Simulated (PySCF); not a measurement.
# FrN (triplet): basis, grid and Hamiltonian

Aim: see how much the energy and properties of FrN (triplet) depend on the numerical set-up.

Program: PySCF 2.14.0. Level of theory: each script names its method and basis. These are calculated values, not measurements.

5 further runs of the same task are left out: 1 for a known fault of the program, 4 that didn't finish.

## (1) The starting structure

FrN (triplet): 2 atoms, charge 0, spin multiplicity 3.

Bond lengths: Fr1–N2 3.003 Å.

## (2) The base run

input.py

```python
from pyscf import gto, scf, mp

mol = gto.M(
    atom='Fr 0 0 0; N 0 0 3.003',
    basis='crenbl',
    ecp={'Fr': 'crenbl', 'N': 'crenbl'},
    charge=0,
    spin=2,
    verbose=4,
)
mf = scf.UHF(mol)
mf = mf.newton()
mf.kernel()
mp.MP2(mf).kernel()
mf.dip_moment()
print('orbital energies (hartree):', [e[max(0, n-3):n+3].round(4) for e, n in zip(mf.mo_energy, mol.nelec)])
```

Run with:

```bash
> python input.py
```

Its log is not repeated here.

Base result: E(SCF) = -28.556271 Eh, 5 macro-iterations, E(MP2) − E(SCF) = -0.15661 Eh, ⟨S²⟩ = 2.979, μ = 2.46 D (of the SCF density).

⟨S²⟩ = 2.98 against 2.00 for a pure state: the determinant is spin-contaminated. The bond length is a typed value, not an optimised one. The triplet is typed in the script; nothing here shows that it is the ground state.

## (3) Jorge-dzp (core potential off)

Edit 1 changes basis set: crenbl → jorge-dzp; core potential: on → off. The core potential changes with it: totals don't compare.

Edit input.py of step 2 so:

```diff
@@ -4,4 +4,3 @@
     atom='Fr 0 0 0; N 0 0 3.003',
-    basis='crenbl',
-    ecp={'Fr': 'crenbl', 'N': 'crenbl'},
+    basis='jorge-dzp',
     charge=0,
```

Run with:

```bash
> python input.py
```

Standard output:

```text
PySCF version 2.14.0

[INPUT] verbose = 4
[INPUT] num. atoms = 2
[INPUT] num. electrons = 94
[INPUT] charge = 0
[INPUT] spin (= nelec alpha-beta = 2S) = 2
[INPUT] symmetry False subgroup None
[INPUT] Mole.unit = angstrom
[INPUT] Symbol           X                Y                Z      unit          X                Y                Z       unit  Magmom
[INPUT]  1 Fr     0.000000000000   0.000000000000   0.000000000000 AA    0.000000000000   0.000000000000   0.000000000000 Bohr   0.0
[INPUT]  2 N      0.000000000000   0.000000000000   3.003000000000 AA    0.000000000000   0.000000000000   5.674847552069 Bohr   0.0

nuclear repulsion = 107.315658158601
number of shells = 28
number of NR pGTOs = 176
number of NR cGTOs = 72
basis = jorge-dzp
ecp = {}

******** <class 'pyscf.soscf.newton_ah.SecondOrderUHF'> ********
method = SecondOrderUHF
initial guess = minao
damping factor = 0
level_shift factor = 0
DIIS = <class 'pyscf.scf.diis.CDIIS'>
diis_start_cycle = 1
diis_space = 8
diis_damp = 0
SCF conv_tol = 1e-09
SCF conv_tol_grad = None
SCF max_cycles = 50
direct_scf = True
direct_scf_tol = 1e-13
number electrons alpha = 48  beta = 46
******** <class 'pyscf.scf.uhf.UHF'> Newton solver flags ********
SCF tol = 1e-09
conv_tol_grad = None
max. SCF cycles = 50
direct_scf = True
direct_scf_tol = 1e-13
max_cycle_inner = 12
max_stepsize = 0.05
ah_start_tol = 1e+09
ah_level_shift = 0
ah_conv_tol = 1e-12
ah_lindep = 1e-14
ah_start_cycle = 1
ah_max_cycle = 40
ah_grad_trust_region = 2.5
kf_interval = 4
kf_trust_region = 5
canonicalization = True
Set conv_tol_grad to 3.16228e-05
[... the frontier-level lines of each cycle are left out ...]

Initial guess E= -22519.4060800352  |g|= 1.84511
macro= 0  E= -22519.4641563546  delta_E= -0.0580763  |g|= 0.000297734  5 KF 20 JK
macro= 1  E= -22519.4641564184  delta_E= -6.38793e-08  |g|= 1.91409e-05  2 KF 6 JK
macro= 2  E= -22519.4641564184  delta_E= 1.09139e-11  |g|= 1.09405e-05  1 KF 2 JK
Canonicalize SCF orbitals
macro X = 3  E=-22519.4641564184  |g|= 1.09405e-05  total 9 KF 32 JK
converged SCF energy = -22519.4641564184  <S^2> = 2.0225123  2S+1 = 3.0149708

******** <class 'pyscf.mp.ump2.UMP2'> ********
nocc = (np.int64(48), np.int64(46)), nmo = (72, 72)
E(UMP2) = -22519.6552409423  E_corr = -0.191084523919047
E(SCS-UMP2) = -22519.6533378797  E_corr = -0.189181461279878
E_corr(same-spin) = -0.046292270103436
E_corr(oppo-spin) = -0.144792253815611
Dipole moment(X, Y, Z, Debye): -0.00000,  0.00000, -10.81737
orbital energies (hartree): [array([-0.32  , -0.32  , -0.2465,  0.0239,  0.1852,  0.1852]), array([-0.6094, -0.5651, -0.1604,  0.0259,  0.1853,  0.1853])]
```

Run time: 4.3 s. Hardware: 1 thread, shared host.

This run: E(SCF) = -22519.464156 Eh, 3 macro-iterations, E(MP2) − E(SCF) = -0.19108 Eh, ⟨S²⟩ = 2.023, μ = 10.82 D (reversed against the base) (of the SCF density).

No relativity is included for the heavy element. The dipole jumps, so this run has probably reached another unrestricted solution.

## (4) Core potential off

Edit 2 changes core potential: on → off. The core potential changes with it: totals don't compare.

Edit input.py of step 2 so:

```diff
@@ -5,3 +5,2 @@
     basis='crenbl',
-    ecp={'Fr': 'crenbl', 'N': 'crenbl'},
     charge=0,
```

Run with:

```bash
> python input.py
```

Standard output:

```text
[... 14 set-up lines left out, the same as in an earlier log ...]
number of shells = 22
number of NR pGTOs = 56
number of NR cGTOs = 56
basis = crenbl
[... 2 set-up lines left out, the same as in an earlier log ...]
WARN: ECP not specified. The basis set crenbl include an ECP. Recommended ECP: CRENBL.
[... 35 set-up lines left out, the same as in an earlier log ...]
[... the frontier-level lines of each cycle are left out ...]
[... 1 set-up line left out, the same as in an earlier log ...]
[... 1 set-up line left out, the same as in an earlier log ...]
Initial guess E= -2467.44813275167  |g|= 7.76313
macro= 0  E= -2479.93256006677  delta_E= -12.4844  |g|= 7.64245  3 KF 15 JK
macro= 1  E= -2496.1298316369  delta_E= -16.1973  |g|= 5.90861  3 KF 15 JK
macro= 2  E= -2504.9990114656  delta_E= -8.86918  |g|= 2.42584  3 KF 15 JK
macro= 3  E= -2507.75023123723  delta_E= -2.75122  |g|= 1.5  3 KF 15 JK
macro= 4  E= -2509.04633250705  delta_E= -1.2961  |g|= 0.485795  3 KF 16 JK
macro= 5  E= -2509.05439491879  delta_E= -0.00806241  |g|= 8.32284e-05  4 KF 16 JK
macro= 6  E= -2509.05439491828  delta_E= 5.07498e-10  |g|= 9.11953e-06  1 KF 2 JK
Canonicalize SCF orbitals
macro X = 7  E=-2509.05439491828  |g|= 9.11953e-06  total 21 KF 102 JK
converged SCF energy = -2509.05439491828  <S^2> = 2.017524  2S+1 = 3.01166

******** <class 'pyscf.mp.ump2.UMP2'> ********
nocc = (np.int64(48), np.int64(46)), nmo = (56, 56)
E(UMP2) = -2509.14216001162  E_corr = -0.0877650933452126
E(SCS-UMP2) = -2509.14052253386  E_corr = -0.0861276155791764
E_corr(same-spin) = -0.0221428805020138
E_corr(oppo-spin) = -0.0656222128431987
Dipole moment(X, Y, Z, Debye): -0.00000,  0.00000, -79.14751
orbital energies (hartree): [array([0.0951, 0.3332, 0.3332, 1.1497, 2.5705, 3.8965]), array([-0.1991, -0.1075,  0.1946,  1.0108,  1.0108,  1.2402])]
```

It took 3 s on 1 thread, shared host.

The core potential (off) was meant as a poor choice, so the numbers below may not describe FrN (triplet) as the base run means it. Outcome: E(SCF) = -2509.054395 Eh, 7 macro-iterations, E(MP2) − E(SCF) = -0.08777 Eh, ⟨S²⟩ = 2.018, μ = 79.15 D (reversed against the base) (of the SCF density).

No relativity is included for the heavy element.

## (5) All runs together

| run | E(SCF) (hartree) | from base (eV) | cycles | gap, α spin (eV) | SCF dipole (D) | functions | after the SCF |
| --- | --- | --- | --- | --- | --- | --- | --- |
| base | -28.556271 | 0 | 5 macro | 16.36 | 2.46 | 56 | MP2 correlation -4.262 eV |
| jorge-dzp (core potential off) | -22519.464156 | not comparable | 3 macro | 7.36 | 10.82 | 72 | MP2 correlation -5.200 eV |
| core potential off (poor choice) | -2509.054395 | not comparable | 7 macro | 22.22 | 79.15 | 56 | MP2 correlation -2.388 eV |

Wall time on 1 thread, shared host, start-up included: base 2.2 s; jorge-dzp (core potential off) 4.3 s; core potential off (poor choice) 3 s.

Rows marked «poor choice» come from settings spoiled on purpose.
